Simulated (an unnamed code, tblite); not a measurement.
CaTlBr$_{3}$: GFN2-xTB, run from Python

These are simulated results from tblite 0.8.0, not measurements. The cell was built from a prototype and was relaxed with r2SCAN in plane waves (unnamed code). It may be hypothetical. All runs are without spin polarisation.

The symmetry is Pm-3m (No. 221, cubic); conventional cell a = 5.631 Å, 35.71 Å³ an atom. Around Tl lie 12 Br at 3.98 Å; around Ca lie 6 Br at 2.82 Å; around Br lie 2 Ca at 2.82 Å and 4 Tl at 3.98 Å.

tblite solves periodic systems at the zone centre alone, so the script builds a cluster of 2×2×2 conventional cells (40 atoms), which folds in a coarse mesh of k points.

The script, run.py:

```python
import json
from ase import Atoms
from ase.build import make_supercell
from ase.units import Bohr, GPa, Hartree
from tblite.interface import Calculator

atoms = Atoms(['Tl', 'Ca', 'Br', 'Br', 'Br'],
              cell=[[5.63104997, 0.0, 0.0], [0.0, 5.63104997, 0.0], [0.0, 0.0, 5.63104997]],
              scaled_positions=[[0.0, 0.0, 0.0], [0.5, 0.5, 0.5], [0.5, 0.5, 0.0], [0.5, 0.0, 0.5], [0.0, 0.5, 0.5]],
              pbc=True)
cluster = make_supercell(atoms, [[2, 0, 0], [0, 2, 0], [0, 0, 2]])
calc = Calculator('GFN2-xTB', cluster.numbers, cluster.positions / Bohr, lattice=cluster.cell[:] / Bohr, periodic=cluster.pbc)
calc.set('temperature', 0.02 / Hartree)
calc.set('max-iter', 150)
res = calc.singlepoint()
levels = res.get('orbital-energies') * Hartree
nv = round(res.get('orbital-occupations').sum() / 2)
cells = len(cluster) // len(atoms)
out = {'energy_per_cell': res.get('energy') * Hartree / cells, 'homo': levels[nv - 1], 'lumo': levels[nv],
       'stress': (-res.get('virial') * Hartree / cluster.get_volume() / GPa).tolist(), 'charges': res.get('charges')[:len(atoms)].tolist(), 'electrons': 2 * nv / cells}
json.dump(out, open('results.json', 'w'))
for key, value in out.items():
    print(key, value)
```

Command: `python run.py`.

Output:

```
------------------------------------------------------------
  cycle        total energy    energy error   density error
------------------------------------------------------------
      1     -112.0342093592  -1.1213075E+02   3.4424862E-01
      2     -115.7359197192  -3.7017104E+00   1.5733568E-01
      3     -116.2540709477  -5.1815123E-01   1.0591963E-01
      4     -116.6407923102  -3.8672136E-01   5.1098406E-02
      5     -116.6166042779   2.4188032E-02   3.7635825E-02
      6     -116.6760720534  -5.9467775E-02   1.4034250E-02
      7     -116.6474154130   2.8656640E-02   2.9746061E-02
      8     -116.6629702126  -1.5554800E-02   2.2720552E-02
      9     -116.6862751526  -2.3304940E-02   8.7828322E-04
     10     -116.6862292656   4.5887011E-05   1.4184465E-03
     11     -116.6862975623  -6.8296738E-05   5.8938906E-04
     12     -116.6863124142  -1.4851893E-05   1.1626765E-04
     13     -116.6863131498  -7.3564640E-07   1.0975117E-05
------------------------------------------------------------

energy_per_cell -396.89953886003485
homo -12.620138255104111
lumo -8.527954417578101
stress [[-4.276134833007666, 2.09273231303208e-06, 2.092732346243301e-06], [2.092732313201506e-06, -4.2761348330076885, 2.092732357633559e-06], [2.0927323463164986e-06, 2.0927323576717842e-06, -4.276134833007577]]
charges [0.08695746509973623, 0.7243296421585581, -0.2703879496131946, -0.27038794961318585, -0.2703879496131667]
electrons 26.0
```

The cycle table is in hartree for the whole cluster, and the lines after it are in eV (the energy for one cell). The printed stress is in GPa and positive in compression, and the pressure is its mean diagonal.

GFN2-xTB gives a gap of 4.09 eV. On the same cell, plane-wave PBE (unnamed code, 4×4×4 k points and the special points) gives a gap of 3.28 eV and r2SCAN a gap of 3.74 eV; on shared hosts these took about 4.2 and 11 core-seconds on the 5-atom cell. Spin-orbit coupling, left out in all these runs, can cut or reorder the gap by tenths of an eV, up to about 1 eV with Pb or Bi. xTB was fitted to molecules, so gaps, charges and pressures of solids can be far off, and the gap also depends on the size of the cluster.

The same script was run on cells scaled at fixed shape and fractional coordinates:

| volume (Å³/atom) | energy (meV/atom) | pressure (GPa, positive in compression) | gap (eV) |
| --- | --- | --- | --- |
| 31.43 | -96.0 | -1.52 | 4.78 |
| 33.57 | -54.7 | -3.75 | 4.43 |
| 35.71 | 0.0 | -4.28 | 4.09 |
| 37.85 | 60.1 | -4.63 | 3.76 |
| 40.00 | 122.7 | -4.73 | 3.46 |

The minimum lies beyond the smallest of these volumes.

xTB was fitted mostly to molecules, and a small cluster samples few k points, so gaps, pressures and kinks along a curve can be far from a solid's.

Spin-orbit coupling is left out, which matters wherever the heavy atoms make up the band edges.
